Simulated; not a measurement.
# Ca2SnO3: a trial structure relaxed

Aim: relax a trial structure of Ca2SnO3 and see where it ends.

Program: an electronic-structure code. Level of theory: DFT PBE, scalar-relativistic, plane waves, PAW. These are calculated values, not measurements.

1 further run of the same task is left out (it didn't finish). Runs told in other sessions of the task aren't counted.

### Step 1. The structure to begin with

Symmetry: P6/mmm, No. 191, hexagonal system. The conventional cell has a = 5.717 Å, b = 5.717 Å, c = 3.451 Å, α = 90.00°, β = 90.00°, γ = 120.00°. Ca (site symmetry -6m2) has 6 O at 2.39 Å in its first shell of neighbours. Sn (site symmetry 6/mmm) has 6 Ca at 3.30 Å and 12 O at 3.34 Å and 2 Sn at 3.45 Å in its first shell of neighbours. 

Coordinates:

```cif
data_structure
_symmetry_space_group_name_H-M 'P 1'
_symmetry_Int_Tables_number 1
_cell_length_a 5.7168
_cell_length_b 5.7168
_cell_length_c 3.4508
_cell_angle_alpha 90.000
_cell_angle_beta 90.000
_cell_angle_gamma 120.000
_cell_volume 97.67
loop_
_atom_site_label
_atom_site_type_symbol
_atom_site_fract_x
_atom_site_fract_y
_atom_site_fract_z
_atom_site_occupancy
Ca1 Ca 0.33333 0.66667 0.00000 1
Ca2 Ca 0.66667 0.33333 0.00000 1
Sn1 Sn 0.00000 0.00000 0.00000 1
O1 O 0.50000 0.00000 0.50000 1
O2 O 0.50000 0.50000 0.50000 1
O3 O 0.00000 0.50000 0.50000 1
```

The cell is invented: species swapped into a database cell of YCo3B2 (P6/mmm, No. 191), with Sn on the Y sites, O on the Co sites and Ca on the B sites. Lengths come from tabulated atomic sizes and are only a guess.

### Step 2. Probe: one point on a coarse mesh

The input, input.yaml:

```yaml
crystal:
  lattice:
    - [5.71680788, 0.0, 0.0]
    - [-2.85840394, 4.95090085, 0.0]
    - [0.0, 0.0, 3.45075631]
  atoms:
    - { symbol: Ca, position: [0.33333333, 0.66666667, 0.0] }
    - { symbol: Ca, position: [0.66666667, 0.33333333, 0.0] }
    - { symbol: Sn, position: [0.0, 0.0, 0.0] }
    - { symbol: O, position: [0.5, 0.0, 0.5] }
    - { symbol: O, position: [0.5, 0.5, 0.5] }
    - { symbol: O, position: [0.0, 0.5, 0.5] }
basis:
  ecutwfc: 420
kpoints:
  mp_grid: { grid: [6, 6, 6] }
hamiltonian:
  xc: pbe
scf:
  occupations: { method: gaussian, width: 0.1 }
  lower_state_search: "off"
output:
  forces: true
  stress: true
  eigenvalues: true
```

Run with:

```bash
dft run input.yaml --threads 1 --pin off --max-ram 2560MiB --backend cpu --events-out ev --progress --plain --runs-dir out
```

The program printed (excerpt; [...] marks lines left out):

```text
Warning: RAYON_NUM_THREADS=1 ignored (pool sized by the plan → 1); use --threads N
[...]
Pseudopotentials: kind: paw
Pseudopotential: Ca, paw, valence charge 10, recommended cutoff 420 eV (normal), Ca.paw
Pseudopotential: Sn, paw, valence charge 14, recommended cutoff 420 eV (normal), Sn.paw
Pseudopotential: O, paw, valence charge 6, recommended cutoff 420 eV (normal), O.paw
Functional definition: PBE
[...]
Crystal: 6 atoms, lattice volume = 97.668 Å³
Basis set: ecut = 420 eV, 1895 PW (Γ), exchange–correlation on 80×80×48 points (8 copies of the dense FFT grid, shifted against one another)
Bands: 32, of which v1, the nominal top of the filled ones, is band 26 counted from 1 (25 counted from 0)
Symmetry: 24 space group operations
Space group: P6/mmm (ITA 191), of the structure as read, at distance tolerance 4.6e-5 Å
k-points: 28 of 216
[...]
SCF iter   1: F=—  HF=-11361.912625 eV  |F-HF|=—  |Δ(HF+E_count)|=         —  Δρ=5.23e-3  dr2=2.41e-2  ethr=1.77e-3  ⟨swp⟩=10.0  Hψ=4570  notcnv=0
[...]
SCF iter   7: F=-11361.911449 eV  HF=-11361.911449 eV  |F-HF|=3.55e-9  |Δ(HF+E_count)|=   4.20e-8  Δρ=4.44e-6  dr2=2.91e-8  ethr=1.92e-10  ⟨swp⟩=9.5  Hψ=4098  notcnv=0
[...]
SCF converged after 7 iterations
Free energy (F): -11361.911449 eV
[...]
E sigma→0 (E₀):  -11361.903005 eV
Entropy (-TS):   -0.016887 eV (-2.815 meV/atom)
Fermi energy:    7.692991 eV
[...]
--- Forces (eV/Å), atoms counted from 1 ---
  atom   1  Ca    -0.00000000     0.00000000     0.00000000
  atom   2  Ca    -0.00000000    -0.00000000     0.00000000
  atom   3  Sn     0.00000000     0.00000000     0.00000000
  atom   4  O      0.00000000     0.00000000     0.00000000
  atom   5  O     -0.00000000     0.00000000     0.00000000
  atom   6  O      0.00000000     0.00000000     0.00000000
[...]
--- Stress (GPa, compression-positive) ---
        8.112489       0.000000       0.000000
        0.000000       8.112489       0.000000
        0.000000       0.000000     -23.012312
  P = ⅓ Tr σ = -2.2624 GPa (-22.624 kbar)
--- Band table (eV; the first three rows and the last of 28) ---
[...]
```

Wall time 10 s (1 thread of Intel Xeon at 2.50GHz (Skylake/Cascade Lake), shared host); peak memory 0.41 GiB.

Read-out: pressure -2.3 GPa, largest force 0.00 eV/Å, gap on this mesh none (metal). The coarse relaxation is skipped.

### Step 3. Full relaxation

Changes to input.yaml since step 2:

```diff
@@ -15,3 +15,3 @@
 kpoints:
-  mp_grid: { grid: [6, 6, 6] }
+  mp_grid: { grid: [12, 12, 12] }
 hamiltonian:
@@ -20,3 +20,2 @@
   occupations: { method: gaussian, width: 0.1 }
-  lower_state_search: "off"
 output:
@@ -25 +24,6 @@
   eigenvalues: true
+relax:
+  adjacent_minimum: "off"
+  f_tol: 0.01
+  max_steps: 80
+  cell: { stress_tol: 0.05 }
```

Run with:

```bash
dft run input.yaml --threads 1 --pin off --max-ram 2560MiB --backend cpu --events-out ev --progress --plain --runs-dir out
```

The program printed:

```text
Warning: RAYON_NUM_THREADS=1 ignored (pool sized by the plan → 1); use --threads N
Engine: dft, x86_64-unknown-linux-gnu
[... 5 set-up lines as earlier in the session ...]
  parameter kappa = 0.804
  parameter beta = 0.06672455060314922
  exchange = pbe_x(kappa = kappa, mu = beta*pi^2/3)
  correlation = pbe_c(beta = beta)
Crystal: 6 atoms, lattice volume = 97.668 Å³
Basis set: ecut = 420 eV, 1895 PW (Γ), exchange–correlation on 80×80×48 points (8 copies of the dense FFT grid, shifted against one another)
Bands: 32, of which v1, the nominal top of the filled ones, is band 26 counted from 1 (25 counted from 0)
[... 2 set-up lines as earlier in the session ...]
k-points: 133 of 1728
Non-local potential: Ca, projectors of the file, l = 0: 3, l = 1: 2, l = 2: 2
Non-local potential: Sn, projectors of the file, l = 0: 2, l = 1: 2, l = 2: 2, l = 3: 2
Non-local potential: O, projectors of the file, l = 0: 2, l = 1: 2, l = 2: 1
PAW form: soft (Blöchl's): semilocal exchange-correlation on the pseudo side does not see the compensation charge
PAW one-centre angular grid: Ca, 110 points (default); XC on 64 Gauss nodes
PAW one-centre angular grid: Sn, 590 points (default); XC on 64 Gauss nodes
PAW one-centre angular grid: O, 110 points (default); XC on 64 Gauss nodes
Initial density: superposition of atomic densities (neutral atoms: chi_scale 0, normalization atom), corrected by the library's trained network
Initial wavefunctions: pseudopotential atomic-orbital guess
Functional: x = pbe(κ = 0.804, μ = 0.2195149727645171), c = pbe(β = 0.06672455060314922)
SCF iter   1: F=—  HF=-11361.924140 eV  |F-HF|=—  |Δ(HF+E_count)|=         —  Δρ=5.00e-3  dr2=1.83e-2  ethr=1.77e-3  ⟨swp⟩=9.5  Hψ=21508  notcnv=0
preconditioner: auto → Kerker (q_TF=auto, 2.456 Å⁻¹)  [metal: Δε(μ)=0.011 eV  Ē_g=16.077 eV  σ=0.100 eV  W_gap=0.06  n_scr=26 (ndim 8)  ℏωp=26.0 eV  f_vac=0.000  D(μ)=3.29/eV (n_scr^D=26)]
SCF iter   2: F=—  HF=-11361.923636 eV  |F-HF|=—  |Δ(HF+E_count)|=   5.04e-4  Δρ=2.21e-3  dr2=4.48e-3  ethr=3.53e-5  ⟨swp⟩=1.4  Hψ=5396  notcnv=0
SCF iter   3: F=—  HF=-11361.923253 eV  |F-HF|=—  |Δ(HF+E_count)|=   3.83e-4  Δρ=4.38e-4  dr2=3.07e-4  ethr=8.62e-6  ⟨swp⟩=2.8  Hψ=5752  notcnv=0  defer=2
SCF iter   4: F=—  HF=-11361.923219 eV  |F-HF|=—  |Δ(HF+E_count)|=   3.39e-5  Δρ=1.45e-4  dr2=3.68e-5  ethr=5.91e-7  ⟨swp⟩=2.0  Hψ=4373  notcnv=0  defer=2
SCF iter   5: F=—  HF=-11361.923150 eV  |F-HF|=—  |Δ(HF+E_count)|=   6.90e-5  Δρ=5.16e-5  dr2=5.05e-6  ethr=7.08e-8  ⟨swp⟩=2.3  Hψ=6545  notcnv=0  defer=2
SCF iter   6: F=—  HF=-11361.923150 eV  |F-HF|=—  |Δ(HF+E_count)|=   3.41e-7  Δρ=1.71e-5  dr2=4.66e-7  ethr=9.71e-9  ⟨swp⟩=2.7  Hψ=6874  notcnv=0  defer=2
SCF iter   7: F=-11361.923150 eV  HF=-11361.923150 eV  |F-HF|=6.19e-9  |Δ(HF+E_count)|=   5.94e-8  Δρ=5.18e-6  dr2=3.78e-8  ethr=1.92e-10  ⟨swp⟩=10.0  Hψ=19479  notcnv=0
SCF 1 converged in 7 iterations: F = -11361.923150 eV  dr2 = 3.78e-8
relax step   1: F+E_penalty+E_count = -11361.92315005 eV  Δ(F+E_penalty+E_count) = +0.000e0 eV  max|allowed force component| = 1.137e-17 eV/Å  Δτ_max = 0.0000 Å  P = -2.299 GPa  Ω = 97.668 Å³  (7 SCF iters, dr2 threshold 1.00e-7 eV, accepted)
Crystal: 6 atoms, lattice volume = 97.075 Å³
Basis set: ecut = 420 eV, 1907 PW (Γ), exchange–correlation on 80×80×48 points (8 copies of the dense FFT grid, shifted against one another)
Initial density: handed on by an earlier stage of this run
Initial wavefunctions: those handed on with the density
iter 1 solved again at ethr=2.82e-4 eV; its pass at ethr=3.10e-3 eV (dr2=1.47e-1 eV) is discarded
SCF iter   1: F=—  HF=-11362.668911 eV  |F-HF|=—  |Δ(HF+E_count)|=         —  Δρ=9.69e-3  dr2=1.49e-1  ethr=2.82e-4  ⟨swp⟩=1.0  Hψ=24525  notcnv=0
preconditioner: auto → Kerker (q_TF=auto, 2.459 Å⁻¹)  [metal: Δε(μ)=0.004 eV  Ē_g=16.357 eV  σ=0.100 eV  W_gap=0.02  n_scr=26 (ndim 8)  ℏωp=26.1 eV  f_vac=0.000  D(μ)=2.74/eV (n_scr^D=14)]
SCF iter   2: F=—  HF=-11362.652760 eV  |F-HF|=—  |Δ(HF+E_count)|=   1.62e-2  Δρ=4.53e-3  dr2=4.19e-2  ethr=2.82e-4  ⟨swp⟩=1.0  Hψ=4256  notcnv=0
SCF iter   3: F=—  HF=-11362.645952 eV  |F-HF|=—  |Δ(HF+E_count)|=   6.81e-3  Δρ=9.96e-4  dr2=2.50e-3  ethr=8.05e-5  ⟨swp⟩=1.0  Hψ=4257  notcnv=0
SCF iter   4: F=—  HF=-11362.645422 eV  |F-HF|=—  |Δ(HF+E_count)|=   5.30e-4  Δρ=2.68e-4  dr2=1.02e-4  ethr=4.82e-6  ⟨swp⟩=2.3  Hψ=6836  notcnv=0  defer=1
SCF iter   5: F=—  HF=-11362.645398 eV  |F-HF|=—  |Δ(HF+E_count)|=   2.47e-5  Δρ=7.15e-5  dr2=4.03e-6  ethr=1.96e-7  ⟨swp⟩=2.0  Hψ=7060  notcnv=0  defer=1
SCF iter   6: F=-11362.645399 eV  HF=-11362.645399 eV  |F-HF|=2.32e-8  |Δ(HF+E_count)|=   1.41e-6  Δρ=1.94e-5  dr2=2.75e-7  ethr=1.15e-9  ⟨swp⟩=9.9  Hψ=20849  notcnv=0
SCF 2 converged in 6 iterations: F = -11362.645399 eV  dr2 = 2.75e-7
relax step   2: F+E_penalty+E_count = -11362.64539889 eV  Δ(F+E_penalty+E_count) = -7.222e-1 eV  max|allowed force component| = 3.469e-18 eV/Å  Δτ_max = 0.0000 Å  P = -0.935 GPa  Ω = 97.075 Å³  energy of the carried Pulay correction = +1.076e-3 eV  (6 SCF iters, dr2 threshold 6.00e-7 eV, accepted)
Crystal: 6 atoms, lattice volume = 96.115 Å³
Basis set: ecut = 420 eV, 1871 PW (Γ), exchange–correlation on 80×80×48 points (8 copies of the dense FFT grid, shifted against one another)
iter 1 solved again at ethr=7.69e-5 eV; its pass at ethr=3.10e-3 eV (dr2=4.00e-2 eV) is discarded
SCF iter   1: F=—  HF=-11362.954910 eV  |F-HF|=—  |Δ(HF+E_count)|=         —  Δρ=6.36e-3  dr2=4.02e-2  ethr=7.69e-5  ⟨swp⟩=1.1  Hψ=26861  notcnv=0
preconditioner: auto → Kerker (q_TF=auto, 2.463 Å⁻¹)  [metal: Δε(μ)=0.004 eV  Ē_g=16.512 eV  σ=0.100 eV  W_gap=0.02  n_scr=32 (ndim 8)  ℏωp=26.2 eV  f_vac=0.000  D(μ)=3.38/eV (n_scr^D=32)]
SCF iter   2: F=—  HF=-11362.949991 eV  |F-HF|=—  |Δ(HF+E_count)|=   4.92e-3  Δρ=3.39e-3  dr2=1.38e-2  ethr=7.69e-5  ⟨swp⟩=1.0  Hψ=4256  notcnv=0
SCF iter   3: F=—  HF=-11362.947245 eV  |F-HF|=—  |Δ(HF+E_count)|=   2.75e-3  Δρ=7.16e-4  dr2=8.29e-4  ethr=2.65e-5  ⟨swp⟩=2.1  Hψ=5947  notcnv=0
SCF iter   4: F=—  HF=-11362.947122 eV  |F-HF|=—  |Δ(HF+E_count)|=   1.24e-4  Δρ=1.87e-4  dr2=4.52e-5  ethr=1.59e-6  ⟨swp⟩=2.1  Hψ=4869  notcnv=0
SCF iter   5: F=—  HF=-11362.947147 eV  |F-HF|=—  |Δ(HF+E_count)|=   2.52e-5  Δρ=6.44e-5  dr2=4.54e-6  ethr=8.69e-8  ⟨swp⟩=2.4  Hψ=7263  notcnv=0
SCF iter   6: F=-11362.947148 eV  HF=-11362.947148 eV  |F-HF|=2.48e-7  |Δ(HF+E_count)|=   1.42e-6  Δρ=1.44e-5  dr2=3.63e-7  ethr=1.15e-9  ⟨swp⟩=8.5  Hψ=20889  notcnv=0
SCF 3 converged in 6 iterations: F = -11362.947148 eV  dr2 = 3.63e-7
relax step   3: F+E_penalty+E_count = -11362.94714785 eV  Δ(F+E_penalty+E_count) = -3.017e-1 eV  max|allowed force component| = 1.446e-18 eV/Å  Δτ_max = 0.0000 Å  P = +1.210 GPa  Ω = 96.115 Å³  energy of the carried Pulay correction = +3.037e-3 eV  (6 SCF iters, dr2 threshold 6.00e-7 eV, accepted)
[... 11 lines left out ...]
relax step   4: F+E_penalty+E_count = -11362.95753325 eV  Δ(F+E_penalty+E_count) = -1.039e-2 eV  max|allowed force component| = 1.988e-18 eV/Å  Δτ_max = 0.0000 Å  P = +0.125 GPa  Ω = 97.610 Å³  energy of the carried Pulay correction = -5.339e-4 eV  (6 SCF iters, dr2 threshold 6.00e-7 eV, accepted)
[... 12 lines left out ...]
relax step   5: F+E_penalty+E_count = -11362.95724248 eV  Δ(F+E_penalty+E_count) = +2.908e-4 eV  max|allowed force component| = 2.373e-18 eV/Å  Δτ_max = 0.0000 Å  P = -0.003 GPa  Ω = 97.779 Å³  energy of the carried Pulay correction = -9.315e-4 eV  (6 SCF iters, dr2 threshold 8.31e-8 eV, accepted)
[... 12 lines left out ...]
relax step   6: F+E_penalty+E_count = -11362.98143175 eV  Δ(F+E_penalty+E_count) = -2.419e-2 eV  max|allowed force component| = 2.879e-18 eV/Å  Δτ_max = 0.0000 Å  P = +0.331 GPa  Ω = 97.779 Å³  stress off target by 5.85e-1 GPa  SCF on the basis re-selected at this cell (its energy is not comparable with the rows above)  (7 SCF iters)
[... 12 lines left out ...]
relax step   7: F+E_penalty+E_count = -11362.98168106 eV  Δ(F+E_penalty+E_count) = -2.493e-4 eV  max|allowed force component| = 1.132e-18 eV/Å  Δτ_max = 0.0000 Å  P = +0.039 GPa  Ω = 98.267 Å³  energy of the carried Pulay correction = -1.135e-3 eV  (6 SCF iters, dr2 threshold 6.00e-7 eV, accepted)
[... 11 lines left out ...]
relax step   8: F+E_penalty+E_count = -11362.98155237 eV  Δ(F+E_penalty+E_count) = +1.287e-4 eV  max|allowed force component| = 9.878e-19 eV/Å  Δτ_max = 0.0000 Å  P = +0.001 GPa  Ω = 98.327 Å³  energy of the carried Pulay correction = -1.278e-3 eV  (6 SCF iters, dr2 threshold 9.19e-9 eV, accepted)
iter 1 solved again at ethr=1.78e-7 eV; its pass at ethr=3.10e-3 eV (dr2=9.24e-5 eV) is discarded
SCF iter   1: F=—  HF=-11362.982860 eV  |F-HF|=—  |Δ(HF+E_count)|=         —  Δρ=6.69e-5  dr2=3.83e-7  ethr=1.78e-7  ⟨swp⟩=3.1  Hψ=32049  notcnv=0
preconditioner: auto → Kerker (q_TF=auto, 2.453 Å⁻¹)  [metal: Δε(μ)=0.004 eV  Ē_g=16.458 eV  σ=0.100 eV  W_gap=0.02  n_scr=32 (ndim 8)  ℏωp=25.9 eV  f_vac=0.000  D(μ)=4.13/eV (n_scr^D=32)]
SCF iter   2: F=—  HF=-11362.982887 eV  |F-HF|=—  |Δ(HF+E_count)|=   2.78e-5  Δρ=3.32e-5  dr2=6.69e-8  ethr=7.36e-10  ⟨swp⟩=2.0  Hψ=6782  notcnv=0
SCF iter   3: F=—  HF=-11362.982895 eV  |F-HF|=—  |Δ(HF+E_count)|=   7.29e-6  Δρ=5.20e-6  dr2=3.48e-9  ethr=1.29e-10  ⟨swp⟩=2.0  Hψ=6374  notcnv=0
SCF iter   4: F=—  HF=-11362.982895 eV  |F-HF|=—  |Δ(HF+E_count)|=   1.43e-7  Δρ=3.00e-7  dr2=1.00e-10  ethr=6.69e-12  ⟨swp⟩=2.0  Hψ=6372  notcnv=0
iter 5 did not close the SCF: its close was put off for the readings that it lacked (scf_convergence_deferred on its scf_iter line)
SCF iter   5: F=-11362.982895 eV  HF=-11362.982895 eV  |F-HF|=7.28e-12  |Δ(HF+E_count)|=  2.87e-10  Δρ=8.92e-8  dr2=1.52e-11  ethr=1.00e-12  ⟨swp⟩=1.0  Hψ=4256  notcnv=0
iter 6 did not close the SCF: its close was put off for the readings that it lacked (scf_convergence_deferred on its scf_iter line)
SCF iter   6: F=-11362.982895 eV  HF=-11362.982895 eV  |F-HF|=3.64e-12  |Δ(HF+E_count)|=  3.64e-12  Δρ=2.12e-8  dr2=6.11e-13  ethr=1.00e-12  ⟨swp⟩=1.0  Hψ=4256  notcnv=0
iter 7 did not close the SCF: its close was put off for the readings that it lacked (scf_convergence_deferred on its scf_iter line)
SCF iter   7: F=-11362.982895 eV  HF=-11362.982895 eV  |F-HF|=0.00e0  |Δ(HF+E_count)|=  3.64e-12  Δρ=5.24e-9  dr2=2.43e-14  ethr=1.00e-12  ⟨swp⟩=1.0  Hψ=4256  notcnv=0
iter 8 did not close the SCF: its close was put off for the readings that it lacked (scf_convergence_deferred on its scf_iter line)
SCF iter   8: F=-11362.982895 eV  HF=-11362.982895 eV  |F-HF|=0.00e0  |Δ(HF+E_count)|=    0.00e0  Δρ=1.94e-9  dr2=3.59e-15  ethr=1.00e-12  ⟨swp⟩=1.0  Hψ=4256  notcnv=0
SCF iter   9: F=-11362.982895 eV  HF=-11362.982895 eV  |F-HF|=1.82e-12  |Δ(HF+E_count)|=  3.64e-12  Δρ=5.95e-10  dr2=3.50e-16  ethr=1.00e-12  ⟨swp⟩=1.5  Hψ=9297  notcnv=0
SCF 9 converged in 9 iterations: F = -11362.982895 eV  dr2 = 3.50e-16
relax step   9: F+E_penalty+E_count = -11362.98289477 eV  Δ(F+E_penalty+E_count) = -1.342e-3 eV  max|allowed force component| = 1.156e-18 eV/Å  Δτ_max = 0.0000 Å  P = +0.006 GPa  Ω = 98.327 Å³  stress off target by 1.73e-2 GPa  SCF on the basis re-selected at this cell (its energy is not comparable with the rows above)  (9 SCF iters)
basis re-selected at this cell: Δ(F+E_penalty+E_count) = -1.342e-3 eV, ΔP = +0.005 GPa vs the last step (what re-selecting the basis moved, of the pressure what is left beyond the Pulay correction that the steps carried, after the strain that the cell walked since its last selection, with what the two solves' SCF thresholds leave and, on support functions, any second-order correction that the steps lacked; it is no measure of the basis error at this ecutwfc). This SCF's stress stands 1.73e-2 GPa from its target on what of the cell is left free (relax.cell.stress_tol is 5.00e-2 GPa) and its largest allowed force component is 1.16e-18 eV/Å (relax.f_tol is 1.00e-2 eV/Å): within both
SCF converged after 9 iterations
Free energy (F): -11362.982895 eV
Harris-Foulkes:  -11362.982895 eV  (|F-HF|=1.82e-12)
Internal energy: -11362.962252 eV  (E = F + TS)
E sigma→0 (E₀):  -11362.972573 eV
Entropy (-TS):   -0.020643 eV (-3.440 meV/atom)
Fermi energy:    7.082123 eV
--- Per-component energies (eV) ---
  E_band       = -343.981574
  E_kinetic    = 1266.150099
  E_local      = -3131.077879  (includes V_loc(G=0)·N_el)
  E_nonlocal   = 238.992706
  E_hartree    = 1294.549048
  E_xc         = -880.542658
  E_vxc        = -723.172874  (∫ρ·V_xc dr)
  E_paw        = -6322.331888  (= ΣΔE_a)
  E_vpaw       = -583.978835  (= ΣTr[D̂ρ^β])
  E_aug_tail   = 0.007112  (compensation charges beyond the density's cutoff)
  E_ewald      = -3828.708793
  E_smearing   = -0.020643  (= −TS)
  E_closure    = 0.000000  (closes the sum)
  Σ components = -11362.982895   (vs F -11362.982895, Δ=0.00e0)
--- Forces (eV/Å), atoms counted from 1 ---
  atom   1  Ca     0.00000000    -0.00000000     0.00000000
  atom   2  Ca     0.00000000     0.00000000     0.00000000
  atom   3  Sn     0.00000000    -0.00000000     0.00000000
  atom   4  O      0.00000000    -0.00000000     0.00000000
  atom   5  O      0.00000000     0.00000000     0.00000000
  atom   6  O     -0.00000000     0.00000000     0.00000000
  max |Σ_I F_I| component: 8.67e-19 eV/Å
--- Stress (GPa, compression-positive) ---
        0.017278       0.000000       0.000000
        0.000000       0.017278       0.000000
        0.000000       0.000000      -0.016428
  P = ⅓ Tr σ = 0.0060 GPa (0.060 kbar)
--- Band table (eV; the first three rows and the last of 133) ---
  k-point 0: bands = ["-30.0266", "-29.9799", "-15.0614", "-14.9459", "-14.9459", "-14.8367", "-14.8367", "-11.7818", "-11.7818", "-11.1113", "-11.1113", "-10.7252", "-10.6494", "-8.6246", "-7.4459", "-7.4459", "-0.6638", "4.1737", "4.1737", "4.5226", "6.5128", "6.5128", "6.8821", "7.0513", "7.0513", "7.0826", "9.4206", "9.4206", "12.2383", "14.1252", "14.1252", "14.5833"]
  k-point 1: bands = ["-30.0202", "-29.9741", "-15.0416", "-14.9451", "-14.9451", "-14.8434", "-14.8434", "-11.7490", "-11.7490", "-11.1027", "-11.1027", "-10.8661", "-10.7051", "-8.4872", "-7.4855", "-7.4855", "-0.5659", "4.2398", "4.2398", "4.6297", "6.4393", "6.4393", "6.8911", "6.9015", "6.9925", "6.9925", "9.4124", "9.4124", "12.3609", "13.7381", "14.1974", "14.1974"]
  k-point 2: bands = ["-30.0026", "-29.9582", "-14.9871", "-14.9430", "-14.9430", "-14.8616", "-14.8616", "-11.6559", "-11.6559", "-11.1896", "-11.0790", "-11.0790", "-10.8543", "-8.1711", "-7.5978", "-7.5978", "-0.2734", "4.4241", "4.4241", "4.9208", "6.2526", "6.2526", "6.4157", "6.8466", "6.8466", "6.9563", "9.3765", "9.3765", "11.4017", "13.2782", "14.3913", "14.3913"]
  k-point 132: bands = ["-29.9109", "-29.9109", "-14.9360", "-14.9360", "-14.9333", "-14.9333", "-14.7623", "-11.8146", "-11.8146", "-11.2248", "-11.0921", "-11.0921", "-10.9570", "-8.1446", "-7.6416", "-7.6416", "2.1968", "4.1152", "4.9717", "4.9717", "5.6788", "5.7857", "5.7857", "6.0425", "6.7248", "6.7248", "7.1632", "9.4873", "9.4873", "14.5324", "14.5324", "14.5660"]
--- Relaxed structure (7 steps of the walk, 7 accepted, 2 SCFs on fresh bases) ---
  F+E_penalty+E_count = -11362.98289477 eV   max|allowed force component| = 1.156e-18 eV/Å   (the final SCF, on the basis selected at the relaxed cell)
  cell:  # Å, volume = 98.3272 Å³
    - [6.057595922437839, -4.781601432374109e-34, 0.0]
    - [-3.0287979612189195, 5.246031954692198, 0.0]
    - [0.0, 0.0, 3.094158124752319]
  atoms:
    - { symbol: Ca, position: [0.33333333333333337, 0.6666666666666667, 0.0] }
    - { symbol: Ca, position: [0.6666666666666667, 0.33333333333333337, 0.0] }
    - { symbol: Sn, position: [9.765339476942385e-36, -6.825332456949817e-36, 0.0] }
    - { symbol: O, position: [0.5, -5.760377986394195e-35, 0.5] }
    - { symbol: O, position: [0.5, 0.5, 0.5] }
    - { symbol: O, position: [0.0, 0.5, 0.5] }
```

Run time: 7.2 min. Hardware: 1 thread of Intel Xeon at 2.50GHz (Skylake/Cascade Lake), shared host; peak memory 0.62 GiB.

Step by step:

```
step  E - E(step 1) (eV/cell)  largest force component (eV/Å)  pressure (GPa)  volume (Å³)
   1                   0.0000                          0.0000           -2.30        97.67
   2                  -0.7222                          0.0000           -0.93        97.08
   3                  -1.0240                          0.0000            1.21        96.12
   4                  -1.0344                          0.0000            0.12        97.61
   5                  -1.0341                          0.0000            0.00        97.78
   6                  -1.0583                          0.0000            0.33        97.78
   7                  -1.0585                          0.0000            0.04        98.27
   8                  -1.0584                          0.0000            0.00        98.33
   9                  -1.0597                          0.0000            0.01        98.33
```

Step 1 is the start. Steps 6, 9 each repeat the geometry before them on a plane-wave basis chosen anew, so the energy can jump there without any move.

|  | before | after | change |
| --- | --- | --- | --- |
| a (Å) | 5.717 | 6.058 | +6.0 % |
| b (Å) | 5.717 | 6.058 | +6.0 % |
| c (Å) | 3.451 | 3.094 | -10.3 % |
| volume (Å³/atom) | 16.28 | 16.39 | +0.7 % |
| shortest distance (Å) | 2.388 | 2.335 | -2.2 % |
| space group (0.01 Å) | P6/mmm | P6/mmm | same |

Forces and stress were held to the start's 24 operations: a distortion of lower symmetry was not tested.

[end of part 1 of 2]
